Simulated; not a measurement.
**TlCuO2: how the settings move a single-point run**

Aim: see which settings change the result for TlCuO2, by how much, and at what cost. The cell is built on a prototype (ordering on zincblende) and needn't be the phase found in nature.

Program: an electronic-structure code. Level of theory: reference: DFT, r2SCAN, plane waves, PAW. These are calculated values, not measurements.

**1. Starting point**

It takes space group R3m (No. 160, trigonal). The conventional cell has a = 3.441 Å, b = 3.441 Å, c = 16.994 Å, α = 90.00°, β = 90.00°, γ = 120.00°. Cu (site symmetry 3m) is surrounded by 4 O at 2.02 to 2.07 Å. Around Tl (site symmetry 3m) lie 4 O at 2.23 to 2.25 Å. O (site symmetry 3m) has 3 Cu at 2.02 Å and 1 Tl at 2.25 Å as nearest neighbours. Around O (site symmetry 3m) lie 1 Cu at 2.07 Å and 3 Tl at 2.23 Å.

Coordinates:

```cif
data_structure
_symmetry_space_group_name_H-M 'P 1'
_symmetry_Int_Tables_number 1
_cell_length_a 6.0028
_cell_length_b 6.0028
_cell_length_c 6.0028
_cell_angle_alpha 33.311
_cell_angle_beta 33.311
_cell_angle_gamma 33.311
_cell_volume 58.08
loop_
_atom_site_label
_atom_site_type_symbol
_atom_site_fract_x
_atom_site_fract_y
_atom_site_fract_z
_atom_site_occupancy
Cu1 Cu 0.00799 0.00799 0.00799 1
Tl1 Tl 0.49392 0.49392 0.49392 1
O1 O 0.36181 0.36181 0.36181 1
O2 O 0.88628 0.88628 0.88628 1
```

**2. Baseline**

Input file input.yaml:

```yaml
crystal:
  lattice:
    - [1.7204907503, 0.9933257978, 5.6645198955]
    - [-1.7204907503, 0.9933257978, 5.6645198955]
    - [0.0, -1.9866515956, 5.6645198955]
  atoms:
    - { symbol: Cu, position: [1.0079880049, 0.0079880049, 0.0079880049] }
    - { symbol: Tl, position: [0.4939230893, 0.4939230893, 0.4939230893] }
    - { symbol: O, position: [0.3618097096, 0.3618097096, 0.3618097096] }
    - { symbol: O, position: [0.8862791962, 0.8862791962, 0.8862791962] }
kpoints:
  mp_grid: { grid: [6, 6, 6] }
hamiltonian:
  xc: r2scan
scf:
  occupations: { method: fermi_dirac, width: 0.02 }
  n_extra_bands: 5
output:
  forces: true
  stress: true
  eigenvalues: true
```

Command:

```bash
$ dft run input.yaml --threads 4 --pin off --max-ram 3686MiB --backend cpu --events-out ev --progress --plain --runs-dir out
```

**3. Changed: preconditioner resta**

input.yaml, as its differences from that of step 2:

```diff
@@ -17,2 +17,3 @@
   n_extra_bands: 5
+  mixing: { preconditioner: resta }
 output:
```

**4. Changed: dispersion d4**

input.yaml, as its differences from that of step 2:

```diff
@@ -14,2 +14,3 @@
   xc: r2scan
+  dispersion: d4
 scf:
```

**5. Variant: mp_grid.shift [0, 0, 0.5]**

input.yaml, as its differences from that of step 2:

```diff
@@ -11,3 +11,3 @@
 kpoints:
-  mp_grid: { grid: [6, 6, 6] }
+  mp_grid: { grid: [6, 6, 6], shift: [0, 0, 0.5] }
 hamiltonian:
```

**6. Changing settings: symmetry.detect false**

input.yaml, as its differences from that of step 2:

```diff
@@ -10,2 +10,3 @@
     - { symbol: O, position: [0.8862791962, 0.8862791962, 0.8862791962] }
+  symmetry: { detect: false }
 kpoints:
```

**7. Changing settings: occupations.width 0.2**

input.yaml, as its differences from that of step 2:

```diff
@@ -15,3 +15,3 @@
 scf:
-  occupations: { method: fermi_dirac, width: 0.02 }
+  occupations: { method: fermi_dirac, width: 0.2 }
   n_extra_bands: 5
```

**8. Changed: ecutwfc 250**

input.yaml, as its differences from that of step 2:

```diff
@@ -21 +21,3 @@
   eigenvalues: true
+basis:
+  ecutwfc: 250
```

Before running it: what results should come out? Wanted: for each run, ending; energy change; pressure; gap; force.

**Answer**, as computed:

```tsv
run	ending	energy change	pressure (GPa)	gap (eV)	force (eV/Å)	cycles	time
reference	converged	0	0.0	0.00	0.06	12	8 s
1: preconditioner resta	converged	0.0 meV/atom	0.0	0.00	0.06	11	7.7 s
2: dispersion d4	converged	-100.3 meV/atom (offset of the dispersion model)	-1.0	0.00	0.07	12	8.1 s
3: mp_grid.shift [0, 0, 0.5]	converged	-2.7 meV/atom	0.0	0.00	0.01	11	14 s
4: symmetry.detect false	converged	0.0 meV/atom	0.0	0.00	0.06	12	23 s
5: occupations.width 0.2	converged	-3.9 meV/atom (σ→0)	0.5	0.00	0.13	9	7.2 s
6: ecutwfc 250	converged	+1.60 eV/atom	-3.1	0.00	0.55	12	4.2 s
```

Residual by cycle in the longest SCF loop of each run; runs are numbered as in the table. The quantity is the density residual dr2, in eV.

```tsv
cycle	reference	run 1	run 2	run 3	run 4	run 5	run 6
1	0.253	0.253	0.253	0.201	0.253	0.115	0.498
2	0.0385	4.25	0.0385	0.0323	0.0385	0.0534	5.03
3	0.0753	0.129	0.0753	0.0707	0.0753	0.0268	1.27
4	0.0451	0.0192	0.0451	0.0313	0.0451	0.00781	1.02
5	0.013	0.0186	0.013	0.00619	0.013	0.00108	0.678
6	0.00367	0.00431	0.00367	4.2e-4	0.00367	5.6e-5	0.0998
7	0.0019	1.4e-4	0.0019	4.8e-5	0.0019	2.7e-6	0.0123
8	1.0e-4	2.9e-5	1.0e-4	8.7e-6	1.0e-4	5.9e-7	0.0051
9	3.9e-6	6.8e-6	3.9e-6	4.8e-7	3.9e-6	5.6e-8	3.1e-4
10	1.1e-6	1.5e-7	1.1e-6	1.0e-7	1.1e-6	-	1.9e-6
11	1.1e-7	2.6e-8	1.1e-7	4.7e-9	1.1e-7	-	1.5e-7
12	4.8e-9	-	4.8e-9	-	4.7e-9	-	5.1e-8
```

What this shows: Run 6 ran under the cutoff that the potentials recommend, as the log warns, so basis error is mixed into its values, and swamps them where the cutoff is far short. Of the variants the dearest is «symmetry.detect false» (23 s), the cheapest «ecutwfc 250» (4.2 s), on a shared host.

Time and hardware: 7 timed runs behind this (inputs of 4 atoms) took 4.2 to 23 s of wall time each (median 8 s), on 4 threads of Arm Neoverse N1. For example: r2SCAN single point, 8 s. The machines were shared, and the program was a development build.
